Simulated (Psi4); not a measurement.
# CH5FOSn (SMILES [CH3][SnH]([OH])[F]) at MP2/def2-QZVP (density fitting, core potential, density fitting for correlation, sweep point 5), part 2 of 2

Psi4 1.11. The steps go on from the part before.

## (3) The distorted shape, same level

Input file job.in:

```
memory 1600 MB

molecule molecule1 {
  C     -0.890223     1.146346     0.487379
  Sn    -0.813423    -0.931954     0.897579
  O      0.985177    -1.520954     1.384979
  F     -1.155423    -1.770554    -0.804621
  H     -1.903923     1.428846     0.204179
  H     -0.585823     1.710846     1.368479
  H      0.329800     1.539100    -0.997600
  H     -1.850923    -1.651554     2.031779
  H      1.635477    -1.392954     0.690579
  symmetry c1
}

set puream true
set scf_type df
set num_frozen_docc 7

e_tot, wfn = energy("mp2/def2-QZVP", return_wfn=True)
```

On the command line:

```bash
psi4 -i job.in -o job.out -n 1
```

job.out:

```text
Psi4 1.11 release

   => Loading Basis Set <=

    Name: DEF2-QZVP
    Role: ORBITAL
    Keyword: BASIS

    !!!  WARNING: ECP capability is in beta. Please check occupations closely.  !!!

         ---------------------------------------------------------
                                   SCF
                              RHF Reference
                        1 Threads,   1525 MiB Core
         ---------------------------------------------------------

  ==> Geometry <==

    Molecular point group: c1
    Full point group: C1

    Geometry (in Angstrom), charge = 0, multiplicity = 1:

       Center              X                  Y                   Z               Mass
    ------------   -----------------  -----------------  -----------------  -----------------
         C           -0.210887928569     2.043811083662    -0.231845282191    12.000000000000
         SN          -0.134087928569    -0.034488916338     0.178354717809   119.902201630000
         O            1.664512071431    -0.623488916338     0.665754717809    15.994914619570
         F           -0.476087928569    -0.873088916338    -1.523845282191    18.998403162730
         H           -1.224587928569     2.326311083662    -0.515045282191     1.007825032230
         H            0.093512071431     2.608311083662     0.649254717809     1.007825032230
         H            1.009135071431     2.436565083662    -1.716824282191     1.007825032230
         H           -1.171587928569    -0.754088916338     1.312554717809     1.007825032230
         H            2.314812071431    -0.495488916338    -0.028645282191     1.007825032230

  Running in c1 symmetry.

  Rotational constants: A =      0.14553  B =      0.13334  C =      0.09297 [cm^-1]
  Rotational constants: A =   4362.96743  B =   3997.31289  C =   2787.30486 [MHz]
  Nuclear repulsion =  214.468471163906969

  Charge       = 0
  Multiplicity = 1
  Electrons    = 50
  Nalpha       = 25
  Nbeta        = 25

  ==> Algorithm <==

  SCF Algorithm Type is DF.
  DIIS enabled.
  MOM disabled.
  Fractional occupation disabled.
  Guess Type is SAD.
  Energy threshold   = 1.00e-08
  Density threshold  = 1.00e-08
  Integral threshold = 1.00e-12

  ==> Primary Basis <==

  Basis Set: DEF2-QZVP
    Blend: DEF2-QZVP
    Number of shells: 123
    Number of basis functions: 403
    Number of Cartesian functions: 495
    Spherical Harmonics?: true
    Max angular momentum: 4

  Core potential: DEF2-QZVP
    Number of shells: 4
    Number of ECP primitives: 18
    Number of ECP core electrons: 28
    Max angular momentum: 3

   => Loading Basis Set <=

    Name: (DEF2-QZVP AUX)
    Role: JKFIT
    Keyword: DF_BASIS_SCF

  ==> Integral Setup <==

  DFHelper Memory: AOs need 0.614 GiB; user supplied 1.118 GiB.
  SCF_SUBTYPE=INCORE selected. In-core MEM_DF algorithm will be used.
  Using in-core AOs.

  ==> MemDFJK: Density-Fitted J/K Matrices <==

    J tasked:                   Yes
    K tasked:                   Yes
    wK tasked:                   No
    Memory [MiB]:              1144
    Algorithm:                 Core
    Schwarz Cutoff:           1E-12
    Mask sparsity (%):      12.1028
    Fitting Condition:        1E-10

   => Auxiliary Basis Set <=

  Basis Set: (DEF2-QZVP AUX)
    Blend: DEF2-UNIVERSAL-JKFIT
    Number of shells: 151
    Number of basis functions: 537
    Number of Cartesian functions: 684
    Spherical Harmonics?: true
    Max angular momentum: 5

  Minimum eigenvalue in the overlap matrix is 1.2828241894E-04.
  Reciprocal condition number of the overlap matrix is 1.5698704987E-05.
    Using symmetric orthogonalization.

  ==> Pre-Iterations <==

  SCF Guess: Superposition of Atomic Densities via on-the-fly atomic UHF (no occupation information).

   -------------------------
    Irrep   Nso     Nmo
   -------------------------
     A        403     403
   -------------------------
    Total     403     403
   -------------------------

  ==> Iterations <==

                           Total Energy        Delta E     RMS |[F,P]|

   @DF-RHF iter SAD:  -425.66802288821941   -4.25668e+02   0.00000e+00
   @DF-RHF iter   1:  -428.07475707208607   -2.40673e+00   2.17231e-03 DIIS/ADIIS
   @DF-RHF iter   2:  -428.30582818487989   -2.31071e-01   1.50772e-03 DIIS/ADIIS
   @DF-RHF iter   3:  -428.44105816816739   -1.35230e-01   1.46926e-04 DIIS/ADIIS
   @DF-RHF iter   4:  -428.44393426738736   -2.87610e-03   7.19293e-05 DIIS
   @DF-RHF iter   5:  -428.44462523557127   -6.90968e-04   1.87523e-05 DIIS
   @DF-RHF iter   6:  -428.44469863555787   -7.34000e-05   7.33604e-06 DIIS
   @DF-RHF iter   7:  -428.44470838808490   -9.75253e-06   2.67868e-06 DIIS
   @DF-RHF iter   8:  -428.44471011529629   -1.72721e-06   7.29950e-07 DIIS
   @DF-RHF iter   9:  -428.44471027839484   -1.63099e-07   2.04488e-07 DIIS
   @DF-RHF iter  10:  -428.44471028810392   -9.70908e-09   8.27919e-08 DIIS
   @DF-RHF iter  11:  -428.44471028892440   -8.20478e-10   2.55765e-08 DIIS
   @DF-RHF iter  12:  -428.44471028904849   -1.24089e-10   7.23935e-09 DIIS
  Energy and wave function converged.

  ==> Post-Iterations <==

    Orbital Energies [Eh]
    ---------------------

    Doubly Occupied:

       1A    -26.228929     2A    -20.547026     3A    -11.312472
       4A     -5.895089     5A     -4.087300     6A     -4.085893
       7A     -4.084319     8A     -1.519753     9A     -1.383193
      10A     -1.356320    11A     -1.352914    12A     -1.350460
      13A     -1.345677    14A     -1.274859    15A     -0.937196
      16A     -0.705622    17A     -0.639747    18A     -0.606641
      19A     -0.600895    20A     -0.596362    21A     -0.551255
      22A     -0.508099    23A     -0.500553    24A     -0.469144
      25A     -0.398362

    Virtual:

      26A      0.019376    27A      0.070948    28A      0.076985
      29A      0.099207    30A      0.102064    31A      0.143537
      32A      0.155957    33A      0.167896    34A      0.186511
      35A      0.198298    36A      0.208633    37A      0.222221
      38A      0.226971    39A      0.234634    40A      0.261407
      41A      0.287306    42A      0.299345    43A      0.312091
      44A      0.336887    45A      0.345116    46A      0.362857
      47A      0.396276    48A      0.433324    49A      0.439465
      50A      0.468098    51A      0.483097    52A      0.506115
      53A      0.518383    54A      0.526719    55A      0.546247
      56A      0.548407    57A      0.556081    58A      0.565398
      59A      0.591454    60A      0.611362    61A      0.621857
      62A      0.644544    63A      0.664339    64A      0.681727
      65A      0.698306    66A      0.700685    67A      0.718560
      68A      0.721892    69A      0.735829    70A      0.753131
      71A      0.768796    72A      0.778642    73A      0.813489
      74A      0.838942    75A      0.851195    76A      0.855213
      77A      0.897711    78A      0.926946    79A      0.930083
      80A      0.949702    81A      0.972713    82A      0.996277
      83A      0.997755    84A      1.014307    85A      1.033890
      86A      1.035998    87A      1.085556    88A      1.098664
      89A      1.125366    90A      1.158845    91A      1.190062
      92A      1.200104    93A      1.237577    94A      1.251419
      95A      1.280481    96A      1.303269    97A      1.323029
      98A      1.349606    99A      1.370795   100A      1.398971
     101A      1.423966   102A      1.435582   103A      1.444906
     104A      1.469926   105A      1.488174   106A      1.491695
     107A      1.505621   108A      1.522739   109A      1.552784
     110A      1.563798   111A      1.591770   112A      1.610845
     113A      1.649006   114A      1.664942   115A      1.731316
     116A      1.739164   117A      1.752814   118A      1.770139
     119A      1.783661   120A      1.812521   121A      1.820364
     122A      1.884811   123A      1.909345   124A      1.929873
     125A      1.945004   126A      1.979162   127A      1.982435
     128A      1.993586   129A      2.022191   130A      2.029604
     131A      2.060653   132A      2.073255   133A      2.094408
     134A      2.102256   135A      2.128095   136A      2.142042
     137A      2.157915   138A      2.171972   139A      2.178678
     140A      2.196739   141A      2.214502   142A      2.237365
     143A      2.246793   144A      2.263984   145A      2.278270
     146A      2.316251   147A      2.323218   148A      2.340020
     149A      2.350585   150A      2.381016   151A      2.406943
     152A      2.437138   153A      2.459184   154A      2.474985
     155A      2.483625   156A      2.496082   157A      2.510239
     158A      2.535151   159A      2.545292   160A      2.585119
     161A      2.624043   162A      2.634810   163A      2.649380
     164A      2.663066   165A      2.677406   166A      2.682830
     167A      2.725065   168A      2.758968   169A      2.775954
     170A      2.785303   171A      2.811464   172A      2.866441
     173A      2.878983   174A      2.926892   175A      2.938506
     176A      2.952245   177A      2.957408   178A      2.991218
     179A      3.007355   180A      3.018319   181A      3.050377
     182A      3.073666   183A      3.093507   184A      3.109675
     185A      3.162528   186A      3.175776   187A      3.178044
     188A      3.214878   189A      3.319489   190A      3.379773
     191A      3.428140   192A      3.459673   193A      3.471526
     194A      3.513464   195A      3.563943   196A      3.578524
     197A      3.612247   198A      3.650254   199A      3.675301
     200A      3.733456   201A      3.778644   202A      3.784361
     203A      3.839734   204A      3.885861   205A      3.985335
     206A      4.016178   207A      4.078432   208A      4.111569
     209A      4.132486   210A      4.246556   211A      4.288084
     212A      4.371002   213A      4.421643   214A      4.502221
     215A      4.574364   216A      4.604966   217A      4.622172
     218A      4.665693   219A      4.699852   220A      4.710175
     221A      4.741039   222A      4.787449   223A      4.817703
     224A      4.952683   225A      4.959918   226A      4.986828
     227A      5.095679   228A      5.214982   229A      5.275163
     230A      5.370697   231A      5.385289   232A      5.510974
     233A      5.569104   234A      5.601673   235A      5.614327
     236A      5.653783   237A      5.759840   238A      5.815822
     239A      5.839560   240A      5.894462   241A      5.934780
     242A      5.950267   243A      5.991799   244A      6.009736
     245A      6.052592   246A      6.080026   247A      6.085159
     248A      6.091242   249A      6.099235   250A      6.106447
     251A      6.118220   252A      6.139065   253A      6.153489
     254A      6.160622   255A      6.173223   256A      6.186856
     257A      6.260839   258A      6.287229   259A      6.315420
     260A      6.320697   261A      6.361481   262A      6.376928
     263A      6.388221   264A      6.421472   265A      6.464739
     266A      6.482826   267A      6.533533   268A      6.562400
     269A      6.579569   270A      6.625809   271A      6.655029
     272A      6.671739   273A      6.809266   274A      6.843623
     275A      6.928524   276A      6.935540   277A      6.949433
     278A      6.973779   279A      7.002696   280A      7.019217
     281A      7.034133   282A      7.074839   283A      7.127303
     284A      7.438899   285A      7.553543   286A      7.584477
     287A      7.631360   288A      7.700480   289A      7.722094
     290A      7.746687   291A      7.753971   292A      7.802738
     293A      7.853356   294A      7.882686   295A      7.899888
     296A      7.928667   297A      7.971296   298A      7.979669
     299A      7.992232   300A      8.029191   301A      8.083464
     302A      8.096409   303A      8.124635   304A      8.169401
     305A      8.203916   306A      8.232983   307A      8.235023
     308A      8.275586   309A      8.314565   310A      8.317317
     311A      8.359322   312A      8.365460   313A      8.390522
     314A      8.438853   315A      8.557278   316A      8.563450
     317A      8.634124   318A      8.642322   319A      8.653760
     320A      8.706092   321A      8.735890   322A      8.794240
     323A      8.822765   324A      8.921955   325A      8.978924
     326A      9.010008   327A      9.069376   328A      9.078591
     329A      9.126937   330A      9.162048   331A      9.219284
     332A      9.276023   333A      9.428085   334A      9.441341
     335A      9.588421   336A      9.620759   337A      9.916536
     338A     10.042919   339A     10.091658   340A     10.107780
     341A     10.130707   342A     10.137240   343A     10.195283
     344A     10.247457   345A     10.281594   346A     10.288561
     347A     10.308291   348A     10.567258   349A     10.693428
     350A     10.703193   351A     10.724753   352A     10.967522
     353A     11.359540   354A     11.463698   355A     11.737323
     356A     11.739713   357A     11.776914   358A     11.929231
     359A     12.046150   360A     12.054327   361A     12.057885
     362A     12.060626   363A     12.066032   364A     12.066323
     365A     12.070489   366A     12.091553   367A     12.099622
     368A     12.166987   369A     12.181918   370A     12.371811
     371A     12.530913   372A     12.751023   373A     12.828337
     374A     12.970104   375A     13.081491   376A     13.439259
     377A     14.470873   378A     14.537479   379A     14.541795
     380A     15.349496   381A     15.358241   382A     15.395012
     383A     15.400643   384A     15.534879   385A     15.544603
     386A     15.594924   387A     16.010767   388A     16.668655
     389A     16.685376   390A     16.920119   391A     16.935488
     392A     17.210202   393A     17.258533   394A     29.295070
     395A     35.330332   396A     35.389266   397A     35.471846
     398A     49.257652   399A     55.531416   400A     73.542488
     401A    149.835920   402A    256.350105   403A    288.734091

    Final Occupation by Irrep:
              A
    DOCC [    25 ]
    NA   [    25 ]
    NB   [    25 ]

  @DF-RHF Final Energy:  -428.44471028904849

   => Energetics <=

    Nuclear Repulsion Energy =            214.4684711639069690
    One-Electron Energy =               -1101.1502052403038761
    Two-Electron Energy =                 458.2370237873483916
    Total Energy =                       -428.4447102890484871

Computation Completed

Properties will be evaluated at   0.000000,   0.000000,   0.000000 [a0]

Properties computed using the SCF density matrix

 Multipole Moments:

 ------------------------------------------------------------------------------------
     Multipole            Electronic (a.u.)      Nuclear  (a.u.)        Total (a.u.)
 ------------------------------------------------------------------------------------

 L = 1.  Multiply by 2.5417464519 to convert [e a0] to [Debye]
 Dipole X            :        -11.4343889           11.0309485           -0.4034404
 Dipole Y            :         -8.0458185            9.0329063            0.9870878
 Dipole Z            :         12.3211040          -11.6304009            0.6907031
 Magnitude           :                                                    1.2705028

 ------------------------------------------------------------------------------------

	total time  =         28 seconds =       0.47 minutes

  //>>>>>>>>>>>>>>>>>>>>>>>>>>>>>>>>>>>//
  //               DFMP2               //
  //<<<<<<<<<<<<<<<<<<<<<<<<<<<<<<<<<<<//

   => Loading Basis Set <=

    Name: (DEF2-QZVP AUX)
    Role: RIFIT
    Keyword: DF_BASIS_MP2

	 --------------------------------------------------------
	                          DF-MP2
	      2nd-Order Density-Fitted Moller-Plesset Theory
	              RMP2 Wavefunction,   1 Threads

	 --------------------------------------------------------

   => Auxiliary Basis Set <=

  Basis Set: (DEF2-QZVP AUX)
    Blend: DEF2-QZVP-RI + DEF2-QZVPP-RI
    Number of shells: 229
    Number of basis functions: 979
    Number of Cartesian functions: 1353
    Spherical Harmonics?: true
    Max angular momentum: 6

	 --------------------------------------------------------
	                 NBF =   403, NAUX =   979
	 --------------------------------------------------------
	   CLASS    FOCC     OCC    AOCC    AVIR     VIR    FVIR
	   PAIRS       7      25      18     378     378       0
	 --------------------------------------------------------

	-----------------------------------------------------------
	 ==================> DF-MP2 Energies <====================
	-----------------------------------------------------------
	 Reference Energy          =    -428.4447102890484871 [Eh]
	 Singles Energy            =      -0.0000000000000000 [Eh]
	 Same-Spin Energy          =      -0.3655152294713300 [Eh]
	 Opposite-Spin Energy      =      -0.9181507423124086 [Eh]
	 Correlation Energy        =      -1.2836659717837384 [Eh]
	 Total Energy              =    -429.7283762608322490 [Eh]
	-----------------------------------------------------------
	 ================> DF-SCS-MP2 Energies <==================
	-----------------------------------------------------------
	 SCS Same-Spin Scale       =       0.3333333333333333 [-]
	 SCS Opposite-Spin Scale   =       1.2000000000000000 [-]
	 SCS Same-Spin Energy      =      -0.1218384098237767 [Eh]
	 SCS Opposite-Spin Energy  =      -1.1017808907748903 [Eh]
	 SCS Correlation Energy    =      -1.2236193005986669 [Eh]
	 SCS Total Energy          =    -429.6683295896471577 [Eh]
	-----------------------------------------------------------

	total time  =         13 seconds =       0.22 minutes

    Psi4 run time: 0:00:41.39
```

Run time: 44 s. Hardware: 1 thread of Intel Xeon at 2.50GHz (Skylake/Cascade Lake), shared host; peak memory 1.5 GiB.

## (4) Summary of results

This closing draws on all 2 parts.

Level: MP2/def2-QZVP (density fitting, core potential, density fitting for correlation, sweep point 5), 7 core orbitals frozen.

```
                                                         quantity          value
                                        first shape: total energy  -429.86347 Eh
                 first shape: HOMO energy (Hartree–Fock orbitals)      -11.82 eV
                 first shape: LUMO energy (Hartree–Fock orbitals)        1.96 eV
               first shape: HOMO–LUMO gap (Hartree–Fock orbitals)       13.79 eV
         first shape: correlation energy (7 core orbitals frozen)    -1273.9 mEh
                                    distorted shape: total energy  -429.72838 Eh
             distorted shape: HOMO energy (Hartree–Fock orbitals)      -10.84 eV
             distorted shape: LUMO energy (Hartree–Fock orbitals)        0.53 eV
           distorted shape: HOMO–LUMO gap (Hartree–Fock orbitals)       11.37 eV
     distorted shape: correlation energy (7 core orbitals frozen)    -1283.7 mEh
energy change with the C1–H7 bond stretched from 1.090 to 1.962 Å       3.676 eV
```

**Reading.** With the C1–H7 bond stretched from 1.090 to 1.962 Å the energy rises by 3.68 eV (355 kJ/mol). The first shape isn't relaxed at this level, so the change isn't measured from a minimum. A restricted reference can't describe the breaking bond well at this length.
